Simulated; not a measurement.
# CaP3: a trial structure relaxed, part 2 of 2

Aim: relax CaP3 from this start, GeP3 type (R-3m, No. 166), and see where it ends.

DFT PBE, scalar-relativistic, plane waves, PAW. Earlier steps stand in the parts before.

## (4) Full relaxation

Input file input.yaml:

```yaml
crystal:
  lattice:
    - [3.9599715745, 2.2862906545, 3.6988069748]
    - [-3.9599715745, 2.2862906545, 3.6988069748]
    - [0.0, -4.5725813091, 3.6988069748]
  atoms:
    - { symbol: Ca, position: [0.2017488151, 0.2017488151, 0.2017488151] }
    - { symbol: Ca, position: [0.7982511849, 0.7982511849, 0.7982511849] }
    - { symbol: P, position: [0.8225143848, 0.2880397885, 0.8225143848] }
    - { symbol: P, position: [0.8225143848, 0.8225143848, 0.2880397885] }
    - { symbol: P, position: [0.2880397885, 0.8225143848, 0.8225143848] }
    - { symbol: P, position: [0.1774856152, 0.7119602115, 0.1774856152] }
    - { symbol: P, position: [0.7119602115, 0.1774856152, 0.1774856152] }
    - { symbol: P, position: [0.1774856152, 0.1774856152, 0.7119602115] }
basis:
  ecutwfc: 420
kpoints:
  mp_grid: { grid: [6, 6, 6] }
hamiltonian:
  xc: pbe
scf:
  occupations: { method: gaussian, width: 0.02 }
output:
  forces: true
  stress: true
  eigenvalues: true
relax:
  adjacent_minimum: "off"
  f_tol: 0.01
  max_steps: 80
  cell: { stress_tol: 0.05 }
```

Run with:

```sh
$ dft run input.yaml --threads 1 --pin off --max-ram 2560MiB --backend cpu --events-out ev --progress --plain --runs-dir out
```

Standard output:

```text
Warning: RAYON_NUM_THREADS=1 ignored (pool sized by the plan → 1); use --threads N
Engine: dft, aarch64-unknown-linux-gnu
Pseudopotentials: kind: paw
Pseudopotential: Ca, paw, valence charge 10, recommended cutoff 420 eV (normal), Ca.paw
Pseudopotential: P, paw, valence charge 5, recommended cutoff 420 eV (normal), P.paw
Functional definition: PBE
  parameter kappa = 0.804
  parameter beta = 0.06672455060314922
  exchange = pbe_x(kappa = kappa, mu = beta*pi^2/3)
  correlation = pbe_c(beta = beta)
Crystal: 8 atoms, lattice volume = 200.926 Å³
Basis set: ecut = 420 eV, 3931 PW (Γ), exchange–correlation on 80×80×80 points (8 copies of the dense FFT grid, shifted against one another)
Bands: 33, of which v1, the nominal top of the filled ones, is band 25 counted from 1 (24 counted from 0)
Symmetry: 12 space group operations
Space group: R-3m (ITA 166), of the structure as read, at distance tolerance 5.9e-5 Å
k-points: 32 of 216
Non-local potential: Ca, projectors of the file, l = 0: 3, l = 1: 2, l = 2: 2
Non-local potential: P, projectors of the file, l = 0: 2, l = 1: 2, l = 2: 2
PAW form: soft (Blöchl's): semilocal exchange-correlation on the pseudo side does not see the compensation charge
PAW one-centre angular grid: Ca, 110 points (default); XC on 64 Gauss nodes
PAW one-centre angular grid: P, 110 points (default); XC on 64 Gauss nodes
Initial density: superposition of atomic densities (neutral atoms: chi_scale 0, normalization atom), corrected by the library's trained network
Initial wavefunctions: pseudopotential atomic-orbital guess
Functional: x = pbe(κ = 0.804, μ = 0.2195149727645171), c = pbe(β = 0.06672455060314922)
SCF iter   1: F=—  HF=-8172.205682 eV  |F-HF|=—  |Δ(HF+E_count)|=         —  Δρ=2.61e-3  dr2=2.19e-2  ethr=1.77e-3  ⟨swp⟩=13.0  Hψ=7366  notcnv=0  defer=3
preconditioner: auto → Resta (q_TF=auto, 2.164 Å⁻¹)  ε∞=4.7  [insulator: Δε(μ)=0.744 eV  Ē_g=7.993 eV  σ=0.020 eV  W_gap=1.00  n_scr=32 (ndim 8)  ℏωp=15.3 eV  f_vac=0.016  D(μ)=0.00/eV (n_scr^D=0)  ε∞_Penn≈4.7]
SCF iter   2: F=—  HF=-8172.206165 eV  |F-HF|=—  |Δ(HF+E_count)|=   4.83e-4  Δρ=1.50e-3  dr2=6.64e-3  ethr=4.38e-5  ⟨swp⟩=3.2  Hψ=2165  notcnv=0  defer=110
SCF iter   3: F=—  HF=-8172.205713 eV  |F-HF|=—  |Δ(HF+E_count)|=   4.52e-4  Δρ=3.40e-4  dr2=5.64e-4  ethr=1.33e-5  ⟨swp⟩=2.0  Hψ=1505  notcnv=0  defer=110
SCF iter   4: F=—  HF=-8172.205771 eV  |F-HF|=—  |Δ(HF+E_count)|=   5.85e-5  Δρ=1.46e-4  dr2=6.15e-5  ethr=1.13e-6  ⟨swp⟩=2.8  Hψ=1821  notcnv=0  defer=110
SCF iter   5: F=—  HF=-8172.205769 eV  |F-HF|=—  |Δ(HF+E_count)|=   2.58e-6  Δρ=2.97e-5  dr2=1.88e-6  ethr=1.23e-7  ⟨swp⟩=2.8  Hψ=1910  notcnv=0  defer=110
SCF iter   6: F=—  HF=-8172.205770 eV  |F-HF|=—  |Δ(HF+E_count)|=   1.52e-6  Δρ=9.87e-6  dr2=2.05e-7  ethr=3.75e-9  ⟨swp⟩=2.0  Hψ=1700  notcnv=0  defer=110
SCF iter   7: F=-8172.205770 eV  HF=-8172.205770 eV  |F-HF|=1.10e-8  |Δ(HF+E_count)|=   2.43e-7  Δρ=2.69e-6  dr2=1.63e-8  ethr=2.00e-10  ⟨swp⟩=14.3  Hψ=5786  notcnv=0
SCF 1 converged in 7 iterations: F = -8172.205770 eV  dr2 = 1.63e-8
relax step   1: F+E_penalty+E_count = -8172.20577049 eV  Δ(F+E_penalty+E_count) = +0.000e0 eV  max|allowed force component| = 3.171e-2 eV/Å  Δτ_max = 0.0000 Å  P = +0.203 GPa  Ω = 200.926 Å³  (7 SCF iters, dr2 threshold 1.00e-7 eV, accepted)
Crystal: 8 atoms, lattice volume = 202.960 Å³
Basis set: ecut = 420 eV, 3955 PW (Γ), exchange–correlation on 80×80×80 points (8 copies of the dense FFT grid, shifted against one another)
Initial density: handed on by an earlier stage of this run
Initial wavefunctions: those handed on with the density
iter 1 solved again at ethr=7.21e-6 eV; its pass at ethr=3.10e-3 eV (dr2=3.60e-3 eV) is discarded
SCF iter   1: F=—  HF=-8172.208607 eV  |F-HF|=—  |Δ(HF+E_count)|=         —  Δρ=9.19e-4  dr2=3.53e-3  ethr=7.21e-6  ⟨swp⟩=3.3  Hψ=7222  notcnv=0
preconditioner: auto → Resta (q_TF=auto, 2.160 Å⁻¹)  ε∞=4.6  [insulator: Δε(μ)=0.775 eV  Ē_g=7.984 eV  σ=0.020 eV  W_gap=1.00  n_scr=32 (ndim 8)  ℏωp=15.2 eV  f_vac=0.019  D(μ)=0.00/eV (n_scr^D=0)  ε∞_Penn≈4.6]
SCF iter   2: F=—  HF=-8172.207759 eV  |F-HF|=—  |Δ(HF+E_count)|=   8.48e-4  Δρ=4.39e-4  dr2=6.70e-4  ethr=7.07e-6  ⟨swp⟩=2.4  Hψ=1879  notcnv=0
SCF iter   3: F=—  HF=-8172.207599 eV  |F-HF|=—  |Δ(HF+E_count)|=   1.59e-4  Δρ=1.10e-4  dr2=4.71e-5  ethr=1.34e-6  ⟨swp⟩=2.7  Hψ=1872  notcnv=0
SCF iter   4: F=—  HF=-8172.207564 eV  |F-HF|=—  |Δ(HF+E_count)|=   3.52e-5  Δρ=2.82e-5  dr2=3.19e-6  ethr=9.42e-8  ⟨swp⟩=2.3  Hψ=1929  notcnv=0
SCF iter   5: F=—  HF=-8172.207567 eV  |F-HF|=—  |Δ(HF+E_count)|=   2.48e-6  Δρ=9.22e-6  dr2=3.77e-7  ethr=6.38e-9  ⟨swp⟩=2.0  Hψ=1853  notcnv=0
SCF iter   6: F=-8172.207567 eV  HF=-8172.207567 eV  |F-HF|=5.66e-8  |Δ(HF+E_count)|=   4.78e-7  Δρ=2.56e-6  dr2=2.33e-8  ethr=5.10e-10  ⟨swp⟩=10.0  Hψ=5384  notcnv=0
SCF 2 converged in 6 iterations: F = -8172.207567 eV  dr2 = 2.33e-8
relax step   2: F+E_penalty+E_count = -8172.20756723 eV  Δ(F+E_penalty+E_count) = -1.797e-3 eV  max|allowed force component| = 2.090e-2 eV/Å  Δτ_max = 0.0166 Å  P = -0.050 GPa  Ω = 202.960 Å³  energy of the carried Pulay correction = -1.702e-4 eV  (6 SCF iters, dr2 threshold 2.55e-7 eV, accepted)
Crystal: 8 atoms, lattice volume = 202.724 Å³
iter 1 solved again at ethr=1.65e-6 eV; its pass at ethr=3.10e-3 eV (dr2=8.27e-4 eV) is discarded
SCF iter   1: F=—  HF=-8172.208887 eV  |F-HF|=—  |Δ(HF+E_count)|=         —  Δρ=6.64e-4  dr2=9.40e-4  ethr=1.65e-6  ⟨swp⟩=3.4  Hψ=7273  notcnv=0
preconditioner: auto → Resta (q_TF=auto, 2.161 Å⁻¹)  ε∞=4.6  [insulator: Δε(μ)=0.775 eV  Ē_g=7.971 eV  σ=0.020 eV  W_gap=1.00  n_scr=32 (ndim 8)  ℏωp=15.2 eV  f_vac=0.018  D(μ)=0.00/eV (n_scr^D=0)  ε∞_Penn≈4.6]
SCF iter   2: F=—  HF=-8172.208728 eV  |F-HF|=—  |Δ(HF+E_count)|=   1.58e-4  Δρ=3.33e-4  dr2=1.68e-4  ethr=1.65e-6  ⟨swp⟩=2.1  Hψ=1686  notcnv=0
SCF iter   3: F=—  HF=-8172.208735 eV  |F-HF|=—  |Δ(HF+E_count)|=   6.86e-6  Δρ=7.68e-5  dr2=8.60e-6  ethr=3.35e-7  ⟨swp⟩=2.3  Hψ=1787  notcnv=0
SCF iter   4: F=—  HF=-8172.208711 eV  |F-HF|=—  |Δ(HF+E_count)|=   2.43e-5  Δρ=1.10e-5  dr2=3.80e-7  ethr=1.72e-8  ⟨swp⟩=2.3  Hψ=1956  notcnv=0
SCF iter   5: F=—  HF=-8172.208711 eV  |F-HF|=—  |Δ(HF+E_count)|=   3.81e-7  Δρ=3.72e-6  dr2=5.24e-8  ethr=7.60e-10  ⟨swp⟩=2.8  Hψ=2120  notcnv=0
SCF iter   6: F=-8172.208711 eV  HF=-8172.208711 eV  |F-HF|=6.81e-9  |Δ(HF+E_count)|=   5.73e-8  Δρ=1.02e-6  dr2=4.06e-9  ethr=5.46e-11  ⟨swp⟩=8.4  Hψ=5029  notcnv=0
SCF 3 converged in 6 iterations: F = -8172.208711 eV  dr2 = 4.06e-9
relax step   3: F+E_penalty+E_count = -8172.20871147 eV  Δ(F+E_penalty+E_count) = -1.144e-3 eV  max|allowed force component| = 8.192e-3 eV/Å  Δτ_max = 0.0116 Å  P = -0.053 GPa  Ω = 202.724 Å³  energy of the carried Pulay correction = -1.506e-4 eV  (6 SCF iters, dr2 threshold 2.73e-8 eV, accepted)
Crystal: 8 atoms, lattice volume = 202.172 Å³
Basis set: ecut = 420 eV, 3925 PW (Γ), exchange–correlation on 80×80×80 points (8 copies of the dense FFT grid, shifted against one another)
iter 1 solved again at ethr=9.57e-6 eV; its pass at ethr=3.10e-3 eV (dr2=4.78e-3 eV) is discarded
SCF iter   1: F=—  HF=-8172.210404 eV  |F-HF|=—  |Δ(HF+E_count)|=         —  Δρ=1.47e-3  dr2=4.58e-3  ethr=9.57e-6  ⟨swp⟩=3.4  Hψ=7329  notcnv=0
preconditioner: auto → Resta (q_TF=auto, 2.162 Å⁻¹)  ε∞=4.6  [insulator: Δε(μ)=0.778 eV  Ē_g=7.975 eV  σ=0.020 eV  W_gap=1.00  n_scr=32 (ndim 8)  ℏωp=15.2 eV  f_vac=0.018  D(μ)=0.00/eV (n_scr^D=0)  ε∞_Penn≈4.6]
SCF iter   2: F=—  HF=-8172.209687 eV  |F-HF|=—  |Δ(HF+E_count)|=   7.17e-4  Δρ=7.40e-4  dr2=7.95e-4  ethr=9.15e-6  ⟨swp⟩=2.1  Hψ=1860  notcnv=0
SCF iter   3: F=—  HF=-8172.209771 eV  |F-HF|=—  |Δ(HF+E_count)|=   8.34e-5  Δρ=1.77e-4  dr2=4.49e-5  ethr=1.59e-6  ⟨swp⟩=2.2  Hψ=1773  notcnv=0
SCF iter   4: F=—  HF=-8172.209806 eV  |F-HF|=—  |Δ(HF+E_count)|=   3.55e-5  Δρ=2.43e-5  dr2=2.11e-6  ethr=8.97e-8  ⟨swp⟩=2.7  Hψ=1900  notcnv=0
SCF iter   5: F=—  HF=-8172.209807 eV  |F-HF|=—  |Δ(HF+E_count)|=   5.14e-7  Δρ=8.09e-6  dr2=2.62e-7  ethr=4.23e-9  ⟨swp⟩=2.8  Hψ=1953  notcnv=0
SCF iter   6: F=-8172.209807 eV  HF=-8172.209807 eV  |F-HF|=2.81e-8  |Δ(HF+E_count)|=   2.40e-7  Δρ=2.12e-6  dr2=1.74e-8  ethr=4.13e-11  ⟨swp⟩=7.1  Hψ=6051  notcnv=0
SCF 4 converged in 6 iterations: F = -8172.209807 eV  dr2 = 1.74e-8
relax step   4: F+E_penalty+E_count = -8172.20980680 eV  Δ(F+E_penalty+E_count) = -1.095e-3 eV  max|allowed force component| = 7.063e-3 eV/Å  Δτ_max = 0.0265 Å  P = -0.009 GPa  Ω = 202.172 Å³  energy of the carried Pulay correction = -1.045e-4 eV  (6 SCF iters, dr2 threshold 2.06e-8 eV, accepted)
Initial wavefunctions: pseudopotential atomic-orbital guess (no wavefunctions were taken with the density)
iter 1 solved again at ethr=5.05e-7 eV; its pass at ethr=3.10e-3 eV (dr2=2.53e-4 eV) is discarded
SCF iter   1: F=—  HF=-8172.209999 eV  |F-HF|=—  |Δ(HF+E_count)|=         —  Δρ=1.66e-5  dr2=6.95e-8  ethr=5.05e-7  ⟨swp⟩=4.5  Hψ=10866  notcnv=0
eigensolver tolerance schedule: the retry pair's looser diagonalisation over-reported the residual by 3634.45 of it (diagonalisation noise at 1.45 of the residual, at the tolerance the schedule requests for it); recorded, not acted on — ethr = c·dr2/N_el stays at c = 1.0e-1
preconditioner: auto → Resta (q_TF=auto, 2.162 Å⁻¹)  ε∞=4.6  [insulator: Δε(μ)=0.775 eV  Ē_g=7.974 eV  σ=0.020 eV  W_gap=1.00  n_scr=32 (ndim 8)  ℏωp=15.2 eV  f_vac=0.018  D(μ)=0.00/eV (n_scr^D=0)  ε∞_Penn≈4.6]
SCF iter   2: F=—  HF=-8172.210001 eV  |F-HF|=—  |Δ(HF+E_count)|=   1.68e-6  Δρ=8.60e-6  dr2=2.26e-8  ethr=1.39e-10  ⟨swp⟩=3.9  Hψ=2638  notcnv=0
SCF iter   3: F=—  HF=-8172.210002 eV  |F-HF|=—  |Δ(HF+E_count)|=   5.31e-7  Δρ=1.24e-6  dr2=2.91e-9  ethr=4.52e-11  ⟨swp⟩=2.1  Hψ=1652  notcnv=0
SCF iter   4: F=—  HF=-8172.210002 eV  |F-HF|=—  |Δ(HF+E_count)|=   5.45e-9  Δρ=6.10e-7  dr2=7.88e-10  ethr=5.82e-12  ⟨swp⟩=2.2  Hψ=1597  notcnv=0
SCF iter   5: F=-8172.210002 eV  HF=-8172.210002 eV  |F-HF|=5.82e-11  |Δ(HF+E_count)|=   2.43e-9  Δρ=1.42e-7  dr2=3.19e-11  ethr=1.00e-12  ⟨swp⟩=6.6  Hψ=5896  notcnv=0
SCF 5 converged in 5 iterations: F = -8172.210002 eV  dr2 = 3.19e-11
relax step   5: F+E_penalty+E_count = -8172.21000158 eV  Δ(F+E_penalty+E_count) = -1.948e-4 eV  max|allowed force component| = 7.045e-3 eV/Å  Δτ_max = 0.0000 Å  P = -0.006 GPa  Ω = 202.172 Å³  stress off target by 2.20e-2 GPa  SCF on the basis re-selected at this cell (its energy is not comparable with the rows above)  (5 SCF iters)
basis re-selected at this cell: Δ(F+E_penalty+E_count) = -1.948e-4 eV, ΔP = +0.002 GPa vs the last step (what re-selecting the basis moved, of the pressure what is left beyond the Pulay correction that the steps carried, after the strain that the cell walked since its last selection, with what the two solves' SCF thresholds leave and, on support functions, any second-order correction that the steps lacked; it is no measure of the basis error at this ecutwfc). This SCF's stress stands 2.20e-2 GPa from its target on what of the cell is left free (relax.cell.stress_tol is 5.00e-2 GPa) and its largest allowed force component is 7.04e-3 eV/Å (relax.f_tol is 1.00e-2 eV/Å): within both
SCF converged after 5 iterations
Free energy (F): -8172.210002 eV
Harris-Foulkes:  -8172.210002 eV  (|F-HF|=5.82e-11)
Internal energy: -8172.210002 eV  (E = F + TS)
E sigma→0 (E₀):  -8172.210002 eV
Fermi energy:    5.628723 eV
--- Per-component energies (eV) ---
  E_band       = -339.244929
  E_kinetic    = 975.693294
  E_local      = -2408.802765  (includes V_loc(G=0)·N_el)
  E_nonlocal   = 330.794354
  E_hartree    = 821.429217
  E_xc         = -642.607245
  E_vxc        = -705.591196  (∫ρ·V_xc dr)
  E_paw        = -5132.718148  (= ΣΔE_a)
  E_vpaw       = -174.197008  (= ΣTr[D̂ρ^β])
  E_aug_tail   = 0.000006  (compensation charges beyond the density's cutoff)
  E_ewald      = -2115.998715
  E_smearing   = -0.000000  (= −TS)
  E_closure    = -0.000000  (closes the sum)
  Σ components = -8172.210002   (vs F -8172.210002, Δ=0.00e0)
--- Forces (eV/Å), atoms counted from 1 ---
  atom   1  Ca     0.00000000    -0.00000000     0.00421007
  atom   2  Ca    -0.00000000     0.00000000    -0.00421007
  atom   3  P      0.00459016    -0.00265013     0.00704492
  atom   4  P      0.00000000     0.00530026     0.00704492
  atom   5  P     -0.00459016    -0.00265013     0.00704492
  atom   6  P     -0.00459016     0.00265013    -0.00704492
  atom   7  P      0.00459016     0.00265013    -0.00704492
  atom   8  P     -0.00000000    -0.00530026    -0.00704492
  max |Σ_I F_I| component: 7.23e-18 eV/Å
--- Stress (GPa, compression-positive) ---
       -0.020452       0.000000       0.000000
        0.000000      -0.020452      -0.000000
        0.000000      -0.000000       0.022011
  P = ⅓ Tr σ = -0.0063 GPa (-0.063 kbar)
--- Band table (eV; the first three rows and the last of 32) ---
  k-point 0: bands = ["-35.4408", "-35.4394", "-16.5206", "-16.5008", "-16.4685", "-16.4685", "-16.4588", "-16.4588", "-8.0943", "-6.5261", "-6.5261", "-3.6611", "-3.6611", "-0.7170", "0.3281", "0.6647", "1.9321", "1.9321", "2.6520", "3.0614", "3.0614", "4.0508", "4.0508", "4.4506", "4.4506", "6.2042", "6.2749", "6.2749", "7.4140", "8.3041", "8.3212", "8.3212", "8.4359"]
  k-point 1: bands = ["-35.4407", "-35.4394", "-16.5215", "-16.5009", "-16.4693", "-16.4685", "-16.4594", "-16.4587", "-8.0584", "-6.5618", "-6.5202", "-3.6716", "-3.6530", "-0.6722", "0.2820", "0.7635", "1.8599", "1.9317", "2.5871", "2.8302", "3.1536", "3.8709", "3.9896", "4.3235", "4.5366", "6.2010", "6.3936", "6.6262", "7.5493", "8.2982", "8.4582", "8.5365", "8.6342"]
  k-point 2: bands = ["-35.4406", "-35.4396", "-16.5235", "-16.5011", "-16.4708", "-16.4684", "-16.4605", "-16.4586", "-7.9801", "-6.6412", "-6.5083", "-3.6927", "-3.6325", "-0.5700", "0.1970", "1.0106", "1.7490", "1.8587", "2.4126", "2.4636", "3.2339", "3.5319", "3.8932", "4.1261", "4.8596", "6.2403", "6.6145", "7.4678", "8.0651", "8.1324", "8.7054", "8.7083", "9.1643"]
  k-point 31: bands = ["-35.4401", "-35.4399", "-16.5339", "-16.4997", "-16.4763", "-16.4763", "-16.4586", "-16.4586", "-7.7638", "-6.5470", "-6.5470", "-3.8036", "-3.8036", "-0.9122", "0.5812", "0.5822", "0.6206", "2.5966", "2.5966", "3.0222", "3.0222", "3.8456", "3.8456", "4.8596", "4.8596", "6.3559", "6.4887", "6.4887", "7.3822", "8.8811", "8.8811", "9.2874", "9.2874"]
--- Relaxed structure (4 steps of the walk, 4 accepted, 1 SCFs on fresh bases) ---
  F+E_penalty+E_count = -8172.21000158 eV   max|allowed force component| = 7.045e-3 eV/Å   (the final SCF, on the basis selected at the relaxed cell)
  cell:  # Å, volume = 202.1723 Å³
    - [3.9321720885991964, 2.270240613835671, 3.774556873435657]
    - [-3.9321720885991964, 2.270240613835671, 3.774556873435657]
    - [-9.494038047043994e-34, -4.540481227722366, 3.774556873404969]
  atoms:
    - { symbol: Ca, position: [0.19682515216420232, 0.19682515216420232, 0.19682515216420232] }
    - { symbol: Ca, position: [0.8031748478357978, 0.8031748478357978, 0.8031748478357978] }
    - { symbol: P, position: [0.8222834873202216, 0.2922336181918755, 0.8222834873202216] }
    - { symbol: P, position: [0.8222834873202218, 0.8222834873202218, 0.2922336181918755] }
    - { symbol: P, position: [0.2922336181918755, 0.8222834873202216, 0.8222834873202216] }
    - { symbol: P, position: [0.17771651267977864, 0.7077663818081246, 0.17771651267977862] }
    - { symbol: P, position: [0.7077663818081246, 0.17771651267977864, 0.17771651267977862] }
    - { symbol: P, position: [0.1777165126797785, 0.1777165126797785, 0.7077663818081246] }
```

Wall time 88 s (1 thread of Arm Neoverse V1, shared host); peak memory 0.47 GiB.

Step by step:

| step | energy from step 1 (eV/cell) | largest force component (eV/Å) | pressure (GPa) | volume (Å³) |
| --- | --- | --- | --- | --- |
| 1 | 0.0000 | 0.0317 | 0.20 | 200.93 |
| 2 | -0.0018 | 0.0209 | -0.05 | 202.96 |
| 3 | -0.0029 | 0.0082 | -0.05 | 202.72 |
| 4 | -0.0040 | 0.0071 | -0.01 | 202.17 |
| 5 | -0.0042 | 0.0070 | -0.01 | 202.17 |

Step 1 is the start. Step 5 repeats the geometry before it on a plane-wave basis chosen anew for that cell, so its energy need not be comparable with the rows above.

Lengths and angles in the start's conventional setting:

|  | before | after | change |
| --- | --- | --- | --- |
| a (Å) | 7.920 | 7.864 | -0.7 % |
| b (Å) | 7.920 | 7.864 | -0.7 % |
| c (Å) | 11.096 | 11.324 | +2.0 % |
| volume (Å³/atom) | 25.12 | 25.27 | +0.6 % |
| shortest distance (Å) | 2.185 | 2.186 | 0.0 % |
| space group (0.01 Å) | R-3m | R-3m | same |

Forces and stress were held to the start's 12 operations: a distortion of lower symmetry was not tested.

## (5) Changing settings: same input

Edit input.yaml of step 4 so:

```diff
@@ -24,4 +24,4 @@
   forces: true
+  eigenvalues: true
   stress: true
-  eigenvalues: true
 relax:
```

Run with:

```sh
$ dft run input.yaml --threads 1 --pin off --max-ram 2560MiB --backend cpu --events-out ev --progress --plain --runs-dir out
```

Standard output, cut to the lines that bear on the results:

```text
Warning: RAYON_NUM_THREADS=1 ignored (pool sized by the plan → 1); use --threads N
[...]
[... 4 set-up lines as earlier in the session ...]
[...]
Crystal: 8 atoms, lattice volume = 200.926 Å³
Basis set: ecut = 420 eV, 3931 PW (Γ), exchange–correlation on 80×80×80 points (8 copies of the dense FFT grid, shifted against one another)
Bands: 33, of which v1, the nominal top of the filled ones, is band 25 counted from 1 (24 counted from 0)
[... 2 set-up lines as earlier in the session ...]
k-points: 32 of 216
[...]
SCF iter   1: F=—  HF=-8172.205682 eV  |F-HF|=—  |Δ(HF+E_count)|=         —  Δρ=2.61e-3  dr2=2.19e-2  ethr=1.77e-3  ⟨swp⟩=13.0  Hψ=7366  notcnv=0  defer=3
[...]
  F+E_penalty+E_count = -8172.21000158 eV   max|allowed force component| = 7.045e-3 eV/Å   (the final SCF, on the basis selected at the relaxed cell)
  cell:  # Å, volume = 202.1723 Å³
    - [3.9321720885991964, 2.270240613835671, 3.774556873435657]
    - [-3.9321720885991964, 2.270240613835671, 3.774556873435657]
    - [-9.494038047043994e-34, -4.540481227722366, 3.774556873404969]
  atoms:
    - { symbol: Ca, position: [0.19682515216420232, 0.19682515216420232, 0.19682515216420232] }
    - { symbol: Ca, position: [0.8031748478357978, 0.8031748478357978, 0.8031748478357978] }
    - { symbol: P, position: [0.8222834873202216, 0.2922336181918755, 0.8222834873202216] }
    - { symbol: P, position: [0.8222834873202218, 0.8222834873202218, 0.2922336181918755] }
    - { symbol: P, position: [0.2922336181918755, 0.8222834873202216, 0.8222834873202216] }
    - { symbol: P, position: [0.17771651267977864, 0.7077663818081246, 0.17771651267977862] }
    - { symbol: P, position: [0.7077663818081246, 0.17771651267977864, 0.17771651267977862] }
    - { symbol: P, position: [0.1777165126797785, 0.1777165126797785, 0.7077663818081246] }
```

Wall time 88 s (1 thread of Arm Neoverse V1, shared host); peak memory 0.47 GiB.

| run | ending | energy change | pressure (GPa) | gap (eV) | force (eV/Å) | cycles | time |
| --- | --- | --- | --- | --- | --- | --- | --- |
| step 4 | converged | 0 | 0.0 | 0.78 | 0.01 | - | 88 s |
| variant | converged | 0.0 meV/atom | 0.0 | 0.78 | 0.01 | - | 88 s |

Energy and cycle count are those of the reference, so the change (incidental keys) left the result and the number of cycles as they were.

## (6) Results

This closing draws on all 2 parts. Changes of volume or cell count from the first structure of part 1.

Formation energies count from the elements, computed with the same settings in runs not shown here.

```
                          quantity                                                                        value
               cell (conventional)  a = 7.864 Å, b = 7.864 Å, c = 11.324 Å, α = 90.00°, β = 90.00°, γ = 120.00°
                       space group                                                               R-3m (No. 166)
                            volume                                                                25.27 Å³/atom
                   gap on the mesh                                                                      0.78 eV
formation energy from the elements                                                               -0.555 eV/atom
```

What this shows: The space group stayed R-3m, and from the first guess the volume went from 20.74 to 25.27 Å³/atom. With -0.56 eV/atom it lies under the elements, which doesn't yet make it stable against other compounds of them.

These are semilocal Kohn-Sham gaps, which aren't the measured quantity. Such gaps usually fall short of the measured ones.
